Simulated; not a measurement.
# K3TeH: a trial structure relaxed, part 2 of 2

Aim: relax a trial structure of K3TeH and see where it ends.

DFT PBE, scalar-relativistic, plane waves, PAW. Earlier steps stand in the parts before.

**4. Relaxation on the finer mesh**

The end of the coarse run is made exact in the group found at a tolerance of 0.06 Å and reduced to its primitive cell.

Contents of input.yaml:

```yaml
crystal:
  lattice:
    - [5.3813315445, 0.0, 0.0]
    - [0.0, 5.3813315445, 0.0]
    - [0.0, 0.0, 5.3813315445]
  atoms:
    - { symbol: K, position: [0.5, 0.0, 0.5] }
    - { symbol: K, position: [0.5, 0.5, 0.0] }
    - { symbol: K, position: [0.0, 0.5, 0.5] }
    - { symbol: Te, position: [0.0, 0.0, 0.0] }
    - { symbol: H, position: [0.5, 0.5, 0.5] }
basis:
  ecutwfc: 420
kpoints:
  mp_grid: { grid: [4, 4, 4] }
hamiltonian:
  xc: pbe
scf:
  occupations: { method: gaussian, width: 0.02 }
output:
  forces: true
  stress: true
  eigenvalues: true
  write_density: true
  write_potential: true
  elf: true
  volumetric_format: npy
relax:
  adjacent_minimum: "off"
  f_tol: 0.01
  max_steps: 80
  cell: { stress_tol: 0.05 }
```

Run with:

```bash
> dft run input.yaml --threads 1 --pin off --max-ram 2560MiB --backend cpu --events-out ev --progress --plain --runs-dir out
```

The log of the run (excerpt; [...] marks lines left out):

```text
Warning: RAYON_NUM_THREADS=1 ignored (pool sized by the plan → 1); use --threads N
[...]
Pseudopotentials: kind: paw
Pseudopotential: K, paw, valence charge 9, recommended cutoff 420 eV (normal), K.paw
Pseudopotential: Te, paw, valence charge 16, recommended cutoff 420 eV (normal), Te.paw
Pseudopotential: H, paw, valence charge 1, recommended cutoff 420 eV (normal), H.paw
Functional definition: PBE
[...]
Crystal: 5 atoms, lattice volume = 155.837 Å³
Basis set: ecut = 420 eV, 2969 PW (Γ), exchange–correlation on 72×72×72 points (8 copies of the dense FFT grid, shifted against one another)
Bands: 27, of which v1, the nominal top of the filled ones, is band 22 counted from 1 (21 counted from 0)
Symmetry: 48 space group operations
Space group: Pm-3m (ITA 221), of the structure as read, at distance tolerance 5.4e-5 Å
k-points: 10 of 64
[...]
--- Stress (GPa, compression-positive) ---
        0.035690      -0.000000      -0.000000
       -0.000000       0.035690       0.000000
       -0.000000       0.000000       0.035690
  P = ⅓ Tr σ = 0.0357 GPa (0.357 kbar)
--- Band table (eV; the first three rows and the last of 10) ---
[... band rows left out ...]
[...]
--- Relaxed structure (2 steps of the walk, 2 accepted, 1 SCFs on fresh bases) ---
  F+E_penalty+E_count = -11612.69414037 eV   max|allowed force component| = 1.283e-29 eV/Å   (the final SCF, on the basis selected at the relaxed cell)
  cell:  # Å, volume = 156.2997 Å³
    - [5.386657813551709, -4.850873354393306e-35, 0.0]
    - [-1.6409901137479134e-35, 5.386657813551709, -8.024708101613482e-36]
    - [0.0, -8.024708101613482e-36, 5.386657813551709]
  atoms:
    - { symbol: K, position: [0.5, -2.5630212402996876e-37, 0.5] }
    - { symbol: K, position: [0.5, 0.5, 1.39801158561801e-38] }
    - { symbol: K, position: [1.1556895774442183e-36, 0.5, 0.5] }
    - { symbol: Te, position: [-5.21924325297389e-37, 1.6310135165543403e-37, -5.592046342472025e-38] }
    - { symbol: H, position: [0.5, 0.5, 0.5] }
```

It took 9.7 s on 1 thread of Arm Neoverse V1, shared host; peak memory 0.39 GiB.

Step by step:

```
step  E - E(step 1) (eV/cell)  largest force component (eV/Å)  pressure (GPa)  volume (Å³)
   1                   0.0000                          0.0000            0.08       155.84
   2                  -0.0001                          0.0000            0.04       156.30
   3                  -0.0002                          0.0000            0.04       156.30
```

Step 1 is the start. Step 3 repeats the geometry before it on a plane-wave basis chosen anew for that cell, so its energy need not be comparable with the rows above.

|  | before | after | change |
| --- | --- | --- | --- |
| a (Å) | 5.381 | 5.387 | +0.1 % |
| b (Å) | 5.381 | 5.387 | +0.1 % |
| c (Å) | 5.381 | 5.387 | +0.1 % |
| volume (Å³/atom) | 31.17 | 31.26 | +0.3 % |
| shortest distance (Å) | 2.691 | 2.693 | +0.1 % |
| space group (0.01 Å) | Pm-3m | Pm-3m | same |

The run keeps the 48 symmetry operations of the start, so it could not have lowered the symmetry.

Density in a lattice plane of the grid's cell (edges 5.39 and 5.39 Å, at 0.500 of the third edge), which holds K and H.

Ten even steps from '0' (0.02 e/Å³) to '9' (4.18 e/Å³):
```
000000001369996310000000
000000000245654200000000
000000000012221000000000
000000000000000000000000
000000000000000000000000
000000000000000000000000
221000000000000000000012
664200000000000000000246
996310000001210000001369
998410000012321000001489
996310000001210000001369
664200000000000000000246
221000000000000000000012
000000000000000000000000
000000000000000000000000
000000000000000000000000
000000000012221000000000
000000000245654200000000
000000001369996310000000
000000001489998410000000
```
Columns run along the first of these edges and rows up along the second, over one cell in 24 and 20 even steps from the bottom left corner. Atoms in the plane (fractional): K at (0.50, 0.00), K at (0.00, 0.50), H at (0.50, 0.50).

ELF in the same plane.

Ten even steps from ' ' (0.01) to '@' (1.00):
```
            ..==##%%%%######%%%%##==..          
              ::**%%%%%%%%%%%%%%**::            
                --**##%%%%%%##**--              
                  ..--======--..                
....                                          ..
++++==::        ..::::::::::::::..        ::==++
%%%%##**--    ..==##%%%%%%%%%%##==..    --**##%%
%%%%%%%%++::  ..##@@@@@@@@@@@@@@##..  ::++%%%%%%
####%%%%##--  ..##@@@@@@@@@@@@@@##..  --##%%%%##
++**%%%%##--  ..%%@@@@@@@@@@@@@@%%..  --##%%%%**
####%%%%##--  ..##@@@@@@@@@@@@@@##..  --##%%%%##
%%%%%%%%++::  ..##@@@@@@@@@@@@@@##..  ::++%%%%%%
%%%%##**--    ..==##%%%%%%%%%%##==..    --**##%%
++++==::        ..::::::::::::::..        ::==++
....                                          ..
                  ..--======--..                
                --**##%%%%%%##**--              
              ::**%%%%%%%%%%%%%%**::            
            ..==##%%%%######%%%%##==..          
            ..++%%%%%%**++**%%%%%%++..          
```
Columns run along the first of these edges and rows up along the second, over one cell in 24 and 20 even steps from the bottom left corner. Atoms in the plane (fractional): K at (0.50, 0.00), K at (0.00, 0.50), H at (0.50, 0.50).

Both are smooth fields of the valence electrons: close to the nuclei they are not physical.

Maxima of ELF outside the ion cores: 1.00 at H; 0.77 beside Te, off the lines to its neighbours, 1.5 Å from Te.

**5. Variant: xc r2scan, n_extra_bands 4**

Contents of input.yaml:

```yaml
crystal:
  lattice:
    - [5.3866578136, 0.0, 0.0]
    - [0.0, 5.3866578136, 0.0]
    - [0.0, 0.0, 5.3866578136]
  atoms:
    - { symbol: K, position: [0.5, 0.0, 0.5] }
    - { symbol: K, position: [0.5, 0.5, 0.0] }
    - { symbol: K, position: [0.0, 0.5, 0.5] }
    - { symbol: Te, position: [0.0, 0.0, 0.0] }
    - { symbol: H, position: [0.5, 0.5, 0.5] }
basis:
  ecutwfc: 420
kpoints:
  mp_grid: { grid: [4, 4, 4] }
hamiltonian:
  xc: r2scan
scf:
  occupations: { method: gaussian, width: 0.02 }
  n_extra_bands: 4
output:
  forces: true
  eigenvalues: true
  stress: true
```

Run with:

```bash
> dft run input.yaml --threads 1 --pin off --max-ram 2560MiB --backend cpu --events-out ev --progress --plain --runs-dir out
```

The log of the run:

```text
Warning: basis.ecutwfc = 420 eV is below the records' recommended 500 eV, and the density's cutoff is lower with it unless basis.ecutrho_ratio is high enough to keep the records' density cutoff: compare with a run at a higher cutoff
Warning: RAYON_NUM_THREADS=1 ignored (pool sized by the plan → 1); use --threads N
scf.n_extra_bands = 4 over 22 filled bands (N_el = 44.0): the run solves 26 bands
[... 2 set-up lines as earlier in the session ...]
Pseudopotential: K, paw, valence charge 9, recommended cutoff 500 eV (meta_gga), K.paw
Pseudopotential: Te, paw, valence charge 16, recommended cutoff 500 eV (meta_gga), Te.paw
Pseudopotential: H, paw, valence charge 1, recommended cutoff 500 eV (meta_gga), H.paw
Functional definition: r2SCAN
  parameter k0 = 0.174
  parameter k1 = 0.065
  parameter a1 = 4.9479
  exchange = r2scan_x(k0 = k0, k1 = k1, a1 = a1)
  correlation = r2scan_c
Crystal: 5 atoms, lattice volume = 156.300 Å³
Basis set: ecut = 420 eV, 3071 PW (Γ), exchange–correlation on 160×160×160 points (64 copies of the dense FFT grid, shifted against one another)
Bands: 26, of which v1, the nominal top of the filled ones, is band 22 counted from 1 (21 counted from 0)
[... 2 set-up lines as earlier in the session ...]
k-points: 10 of 64
[... 4 set-up lines as earlier in the session ...]
PAW frozen core: K, regenerated for the run's functional (the file was generated under x = pbe(κ = 0.804, μ = 0.2195149727645171), c = pbe(β = 0.06672455060314922))
PAW frozen core: Te, regenerated for the run's functional (the file was generated under x = pbe(κ = 0.804, μ = 0.2195149727645171), c = pbe(β = 0.06672455060314922))
PAW one-centre angular grid: K, 302 points (default); XC on 160 Gauss nodes
PAW one-centre angular grid: Te, 590 points (default); XC on 160 Gauss nodes
PAW one-centre angular grid: H, 302 points (default); XC on 160 Gauss nodes
[... 2 set-up lines as earlier in the session ...]
Functional: x = r2scan, c = r2scan; τ floored in thin density (d = 2e-4 eV/Å³)
SCF iter   1: F=—  HF=-11642.537155 eV  |F-HF|=—  |Δ(HF+E_count)|=         —  Δρ=3.03e-3  dr2=1.37e-2  dr2_τ=2.24e-3  ethr=1.77e-3  ⟨swp⟩=8.3  Hψ=1395  notcnv=0
preconditioner: auto → Resta (q_TF=auto, 2.209 Å⁻¹)  ε∞=2.2  [insulator: Δε(μ)=3.540 eV  Ē_g=14.576 eV  σ=0.020 eV  W_gap=1.00  n_scr=26 (ndim 8)  ℏωp=15.7 eV  f_vac=0.000  D(μ)=0.00/eV (n_scr^D=0)  ε∞_Penn≈2.2]
SCF iter   2: F=—  HF=-11642.557310 eV  |F-HF|=—  |Δ(HF+E_count)|=   2.02e-2  Δρ=1.46e-3  dr2=3.15e-3  dr2_τ=9.04e-5  ethr=3.12e-5  ⟨swp⟩=3.2  Hψ=562  notcnv=0
SCF iter   3: F=—  HF=-11642.556988 eV  |F-HF|=—  |Δ(HF+E_count)|=   3.22e-4  Δρ=2.91e-4  dr2=8.29e-5  dr2_τ=9.91e-6  ethr=7.15e-6  ⟨swp⟩=2.0  Hψ=520  notcnv=0
SCF iter   4: F=—  HF=-11642.557012 eV  |F-HF|=—  |Δ(HF+E_count)|=   2.32e-5  Δρ=1.16e-4  dr2=1.63e-5  dr2_τ=8.00e-7  ethr=1.88e-7  ⟨swp⟩=2.0  Hψ=480  notcnv=0
SCF iter   5: F=—  HF=-11642.557018 eV  |F-HF|=—  |Δ(HF+E_count)|=   6.34e-6  Δρ=3.00e-5  dr2=1.50e-6  dr2_τ=1.12e-7  ethr=3.70e-8  ⟨swp⟩=2.0  Hψ=304  notcnv=0
SCF iter   6: F=—  HF=-11642.557018 eV  |F-HF|=—  |Δ(HF+E_count)|=   4.16e-7  Δρ=8.63e-6  dr2=1.30e-7  dr2_τ=3.58e-9  ethr=3.40e-9  ⟨swp⟩=3.0  Hψ=445  notcnv=0
SCF iter   7: F=-11642.557018 eV  HF=-11642.557018 eV  |F-HF|=1.48e-9  |Δ(HF+E_count)|=   4.90e-8  Δρ=1.35e-6  dr2=2.42e-9  dr2_τ=1.75e-10  ethr=2.27e-10  ⟨swp⟩=5.9  Hψ=1124  notcnv=0
SCF 1 converged in 7 iterations: F = -11642.557018 eV  dr2 = 2.42e-9
SCF converged after 7 iterations
Free energy (F): -11642.557018 eV
Harris-Foulkes:  -11642.557018 eV  (|F-HF|=1.48e-9)
Internal energy: -11642.557018 eV  (E = F + TS)
E sigma→0 (E₀):  -11642.557018 eV
Fermi energy:    5.193113 eV
--- Per-component energies (eV) ---
  E_band       = -657.210653
  E_kinetic    = 955.812816
  E_local      = -3291.210941  (includes V_loc(G=0)·N_el)
  E_nonlocal   = -270.778048
  E_hartree    = 1530.417812
  E_xc         = -526.605327
  E_vxc        = -683.540662  (∫ρ·V_xc dr)
  E_paw        = -7051.384288  (= ΣΔE_a)
  E_vpaw       = -469.003276  (= ΣTr[D̂ρ^β])
  E_aug_tail   = -0.001346  (compensation charges beyond the density's cutoff)
  E_vtau       = 40.675282  (kinetic-family band-sum trace: ∫τ·v_τ [+ j·A + Jᵃ·Aᵃ] dr)
  E_ewald      = -2988.503997
  E_core_change = -0.303700  (= ΣΔE_core)
  E_smearing   = -0.000000  (= −TS)
  E_closure    = -0.000000  (closes the sum)
  Σ components = -11642.557018   (vs F -11642.557018, Δ=0.00e0)
--- Forces (eV/Å), atoms counted from 1 ---
  atom   1  K      0.00000000    -0.00000000     0.00000000
  atom   2  K      0.00000000    -0.00000000     0.00000000
  atom   3  K      0.00000000    -0.00000000     0.00000000
  atom   4  Te     0.00000000    -0.00000000    -0.00000000
  atom   5  H      0.00000000     0.00000000     0.00000000
  max |Σ_I F_I| component: 6.47e-29 eV/Å
--- Stress (GPa, compression-positive) ---
       -0.428319       0.000000      -0.000000
        0.000000      -0.428319       0.000000
        0.000000       0.000000      -0.428319
  P = ⅓ Tr σ = -0.4283 GPa (-4.283 kbar)
--- Band table (eV; the first three rows and the last of 10) ---
  k-point 0: bands = ["-31.7005", "-31.7005", "-31.7005", "-31.6990", "-31.6990", "-27.6265", "-27.5691", "-27.5691", "-10.4935", "-10.4935", "-10.4935", "-10.2993", "-10.2993", "-10.2993", "-10.1765", "-10.1765", "-10.1765", "-5.5223", "1.4627", "3.4567", "3.4567", "3.4567", "7.1033", "7.3403", "7.3403", "8.7383"]
  k-point 1: bands = ["-31.7005", "-31.7005", "-31.7005", "-31.6990", "-31.6990", "-27.6191", "-27.5763", "-27.5690", "-10.4669", "-10.4669", "-10.4617", "-10.3098", "-10.3098", "-10.3034", "-10.2353", "-10.1927", "-10.1927", "-5.4630", "1.5659", "2.9873", "3.4031", "3.4031", "7.2586", "7.6967", "8.4706", "8.8824"]
  k-point 2: bands = ["-31.7005", "-31.7005", "-31.7005", "-31.6990", "-31.6989", "-27.6072", "-27.5879", "-27.5689", "-10.4294", "-10.4294", "-10.3900", "-10.3337", "-10.3320", "-10.3320", "-10.3074", "-10.2080", "-10.2080", "-5.4024", "1.5996", "2.7468", "3.3514", "3.3514", "7.2507", "8.1949", "9.0369", "9.0369"]
  k-point 9: bands = ["-31.7006", "-31.7006", "-31.7006", "-31.6989", "-31.6989", "-27.5875", "-27.5875", "-27.5875", "-10.6409", "-10.4799", "-10.4799", "-10.4799", "-10.1972", "-10.1972", "-10.1972", "-10.1687", "-10.1687", "-5.3888", "2.6653", "2.9663", "2.9663", "2.9663", "6.9295", "6.9295", "6.9295", "9.8687"]
```

It took 6.8 s on 1 thread of Arm Neoverse V1, shared host; peak memory 0.61 GiB.

| run | ending | energy change | pressure (GPa) | gap (eV) | force (eV/Å) | cycles | time |
| --- | --- | --- | --- | --- | --- | --- | --- |
| step 4 | converged | - | 0.0 | 2.99 | 0.00 | - | 9.7 s |
| variant | converged | not comparable | -0.4 | 3.47 | 0.00 | 7 | 6.8 s |

A change of functional puts the total energy on another scale; the pressure goes from 0.0 to -0.4 GPa and the gap on the mesh goes from 2.99 to 3.47 eV. The cutoff is under what these potentials recommend, as the log warns, so basis error is mixed in.

**6. Outcome**

What follows sums up all 2 parts. Changes of volume or cell count from the first structure of part 1.

| quantity | value |
| --- | --- |
| symmetry at the end (tolerance 0.02 Å) | space group Pm-3m (No. 221) |
| conventional cell | a = 5.387 Å, b = 5.387 Å, c = 5.387 Å, α = 90.00°, β = 90.00°, γ = 90.00° |
| volume | 31.26 Å³/atom |
| energy over the elements (uncorrected; H, N, O, F and Cl as molecules) | -0.70 eV/atom |
| gap on the mesh | 2.99 eV |

The symmetry goes from space group R-3m (No. 166) to space group Pm-3m (No. 221), and the volume per atom shrinks by 11.4 % from the first guess. A negative formation energy is needed for stability but isn't enough; other structures and compounds were not set against it here. No finished test with a distortion of lower symmetry is shown, so the end may be a saddle point. These runs have no spin-orbit coupling; with Te it would split and shift bands.
